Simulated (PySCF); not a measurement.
# BGe₂H₇O: core binding energies at several levels of theory, part 2 of 2

PySCF 2.14.0. Atoms count from 0.

### Step 9. Core-electron binding energies: SCAN, X2C

The job: settings as JSON, then the geometry in Å.

```
{"job": {"kind": "xps", "basis": "def2-TZVP"}, "charge": 0, "multiplicity": 1}
B      2.231730     0.640041    -0.427647
Ge     1.253122    -0.970462     0.400099
O     -0.509506    -0.960444     0.108152
Ge    -1.575903     0.401195    -0.284849
H      1.642137     1.562246    -0.939032
H      3.438402     0.687334    -0.389582
H      1.469582    -0.980039     1.933976
H      1.753644    -2.316311    -0.163497
H     -1.363791     0.814711    -1.755669
H     -3.008523    -0.104370    -0.058287
H     -1.257566     1.596038     0.641458
```

Method: delta-SCF UKS SCAN, def2-TZVP on the ionised atom, pcseg-1 elsewhere, spin-free X2C.

The log of the run:

```text
ground state, core basis on atom 0 (B), 134 functions
  cycle   1  E = -4292.05581422  |g| = 7.55e-01
  cycle   2  E = -4289.36005074  |g| = 2.80e+00
  cycle   3  E = -4292.11953226  |g| = 3.59e-01
  cycle   4  E = -4292.16800917  |g| = 1.13e-01
  cycle   5  E = -4292.17121200  |g| = 2.38e-02
  cycle   6  E = -4292.17140305  |g| = 8.41e-03
  cycle   7  E = -4292.17143278  |g| = 1.08e-03
  cycle   8  E = -4292.17143261  |g| = 2.90e-04
  E(ground) = -4292.43866649 Eh
hole in B 1s of atom 0
  cycle   1  E = -4284.52309389  |g| = 1.12e+00
  cycle   2  E = -4282.30706777  |g| = 1.96e+00
  cycle   3  E = -4284.53894187  |g| = 8.81e-01
  cycle   4  E = -4284.86914604  |g| = 3.01e-01
  cycle   5  E = -4284.22674329  |g| = 8.30e-01
  cycle   6  E = -4284.92942317  |g| = 1.20e-01
  cycle   7  E = -4284.85770328  |g| = 3.19e-01
  cycle   8  E = -4284.88790734  |g| = 2.80e-01
  cycle   9  E = -4284.88321648  |g| = 2.95e-01
  cycle  10  E = -4284.91207873  |g| = 2.32e-01
  cycle  11  E = -4284.91832165  |g| = 2.12e-01
  cycle  12  E = -4284.92153409  |g| = 2.03e-01
  cycle  13  E = -4284.92110223  |g| = 2.10e-01
  cycle  14  E = -4284.91956693  |g| = 2.09e-01
  cycle  15  E = -4284.93202654  |g| = 1.70e-01
  cycle  16  E = -4284.92901510  |g| = 1.74e-01
  cycle  17  E = -4284.94471533  |g| = 8.01e-02
  cycle  18  E = -4284.94792814  |g| = 5.01e-02
  cycle  19  E = -4284.94966025  |g| = 1.68e-02
  cycle  20  E = -4284.94985611  |g| = 3.94e-03
  cycle  21  E = -4284.94986741  |g| = 1.53e-03
  cycle  22  E = -4284.94986915  |g| = 2.39e-04
  E(ion) = -4285.21716950 Eh   <S^2> = 1.3678   hole on atom = 1.000   binding energy = 196.507 eV
ground state, core basis on atom 2 (O), 134 functions
  cycle   1  E = -4292.20892602  |g| = 7.18e-02
  cycle   2  E = -4292.20431270  |g| = 1.70e-01
  cycle   3  E = -4292.20988508  |g| = 1.11e-02
  cycle   4  E = -4292.20991075  |g| = 2.09e-03
  cycle   5  E = -4292.20991561  |g| = 5.45e-04
  cycle   6  E = -4292.20991201  |g| = 1.08e-04
  E(ground) = -4292.47313535 Eh
hole in O 1s of atom 2
  cycle   1  E = -4271.62639269  |g| = 2.15e+00
  cycle   2  E = -4271.03097557  |g| = 2.04e+00
  cycle   3  E = -4272.34031934  |g| = 5.43e-01
  cycle   4  E = -4272.44605043  |g| = 1.37e-01
  cycle   5  E = -4272.45605288  |g| = 3.21e-02
  cycle   6  E = -4272.45678383  |g| = 5.04e-03
  cycle   7  E = -4272.45680189  |g| = 1.94e-03
  cycle   8  E = -4272.45680327  |g| = 6.36e-04
  cycle   9  E = -4272.45680432  |g| = 2.27e-04
  E(ion) = -4272.72204906 Eh   <S^2> = 0.7631   hole on atom = 1.000   binding energy = 537.454 eV
```

Run time: 22 s. Hardware: 1 thread of Arm Neoverse N1, shared host; peak memory 0.42 GiB.

Binding energies by hole, beside the orbital energy of the ground state; the difference holds orbital relaxation and, for a density functional, its self-interaction error:

```
     hole  stands for              environment          ΔSCF (eV)  −ε (eV)   ⟨S²⟩
B1s on B0          B0  boron bonded to Ge, 2 H  196.51 (doubtful)    181.2  1.368
O1s on O2          O2    oxygen bonded to 2 Ge             537.45    516.1  0.763
```

Doubtful: the ion did not converge, its hole moved, or its ⟨S²⟩ is well above 0.75.

### Step 10. X-ray photoelectron lines: SCAN, non-relativistic

Settings changed since step 9:

```diff
@@ -1,2 +1,2 @@
-{"job": {"kind": "xps", "basis": "def2-TZVP"}, "charge": 0, "multiplicity": 1}
+{"job": {"kind": "xps", "x2c": false}, "charge": 0, "multiplicity": 1}
 B      2.231730     0.640041    -0.427647
```

With the program's defaults for keys left out, this is: delta-SCF UKS SCAN, pcX-2 on the ionised atom, pcseg-1 elsewhere, non-relativistic.

The log of the run:

```text
ground state, core basis on atom 0 (B), 148 functions
  cycle   1  E = -4257.53926100  |g| = 7.86e-01
  cycle   2  E = -4254.95020580  |g| = 2.80e+00
  cycle   3  E = -4257.60506113  |g| = 3.88e-01
  cycle   4  E = -4257.66059506  |g| = 9.80e-02
  cycle   5  E = -4257.66295102  |g| = 2.03e-02
  cycle   6  E = -4257.66307524  |g| = 9.14e-03
  cycle   7  E = -4257.66310686  |g| = 1.57e-03
  cycle   8  E = -4257.66310700  |g| = 3.83e-04
  E(ground) = -4257.92697790 Eh
hole in B 1s of atom 0
  cycle   1  E = -4250.01730388  |g| = 1.14e+00
  cycle   2  E = -4247.70727997  |g| = 2.16e+00
  cycle   3  E = -4250.11837103  |g| = 8.07e-01
  cycle   4  E = -4250.33468561  |g| = 5.34e-01
  cycle   5  E = -4250.37902798  |g| = 2.84e-01
  cycle   6  E = -4250.42575624  |g| = 1.77e-01
  cycle   7  E = -4250.42936466  |g| = 2.09e-01
  cycle   8  E = -4250.44817014  |g| = 1.21e-01
  cycle   9  E = -4250.45732038  |g| = 5.04e-02
  cycle  10  E = -4250.45826249  |g| = 3.36e-02
  cycle  11  E = -4250.45900909  |g| = 1.22e-02
  cycle  12  E = -4250.45900193  |g| = 1.27e-02
  cycle  13  E = -4250.45908856  |g| = 5.93e-03
  cycle  14  E = -4250.45910530  |g| = 3.00e-03
  cycle  15  E = -4250.45911073  |g| = 3.33e-04
  E(ion) = -4250.72243841 Eh   <S^2> = 1.3801   hole on atom = 1.000   binding energy = 196.046 eV
ground state, core basis on atom 2 (O), 148 functions
  cycle   1  E = -4257.70329900  |g| = 8.27e-02
  cycle   2  E = -4257.69909003  |g| = 1.64e-01
  cycle   3  E = -4257.70413407  |g| = 2.14e-02
  cycle   4  E = -4257.70420534  |g| = 5.29e-03
  cycle   5  E = -4257.70420716  |g| = 8.01e-04
  cycle   6  E = -4257.70420905  |g| = 1.40e-04
  E(ground) = -4257.96361989 Eh
hole in O 1s of atom 2
  cycle   1  E = -4237.13727794  |g| = 2.23e+00
  cycle   2  E = -4236.51030641  |g| = 2.30e+00
  cycle   3  E = -4237.92612193  |g| = 4.32e-01
  cycle   4  E = -4237.98223842  |g| = 1.34e-01
  cycle   5  E = -4237.99214925  |g| = 3.14e-02
  cycle   6  E = -4237.99286373  |g| = 7.80e-03
  cycle   7  E = -4237.99289394  |g| = 1.90e-03
  cycle   8  E = -4237.99289333  |g| = 8.23e-04
  cycle   9  E = -4237.99289527  |g| = 2.09e-04
  E(ion) = -4238.25386116 Eh   <S^2> = 0.7642   hole on atom = 1.000   binding energy = 536.330 eV
```

It took 19 s on 1 thread of Arm Neoverse N1, shared host; peak memory 0.44 GiB.

Binding energies by hole, beside the orbital energy of the ground state; the difference holds orbital relaxation and, for a density functional, its self-interaction error:

```
     hole  stands for              environment          ΔSCF (eV)  −ε (eV)   ⟨S²⟩
B1s on B0          B0  boron bonded to Ge, 2 H  196.05 (doubtful)    181.2  1.380
O1s on O2          O2    oxygen bonded to 2 Ge             536.33    515.7  0.764
```

Doubtful: the ion did not converge, its hole moved, or its ⟨S²⟩ is well above 0.75.

### Step 11. Results

This closing draws on all 2 parts.

```
                                          quantity                 value
                                       point group                    C1
              rotational constants (main isotopes)  6.80, 1.12, 0.99 GHz
                  O1s binding energies, SCAN/pcX-2          O2 536.68 eV
                 O1s binding energies, B3LYP/pcX-2          O2 536.42 eV
                  O1s binding energies, PBE0/pcX-2          O2 535.94 eV
                   O1s binding energies, PBE/pcX-2          O2 535.73 eV
                    B1s binding energies, HF/pcX-2          B0 196.76 eV
                    O1s binding energies, HF/pcX-2          O2 535.81 eV
                  O1s binding energies, SCAN/pcX-1          O2 536.85 eV
              O1s binding energies, SCAN/def2-TZVP          O2 537.45 eV
O1s binding energies, SCAN/pcX-2, non-relativistic          O2 536.33 eV
```

**Reading.** The start of the PBE0/def2-SVP relaxation was shaken at random by about 0.01 Å, so part of the energy gained, and of the first lengths quoted, undoes that. Over 11 steps the energy fell by 0.326 eV; of the close pairs, O2–Ge3 changed most, 1.693 to 1.774 Å.
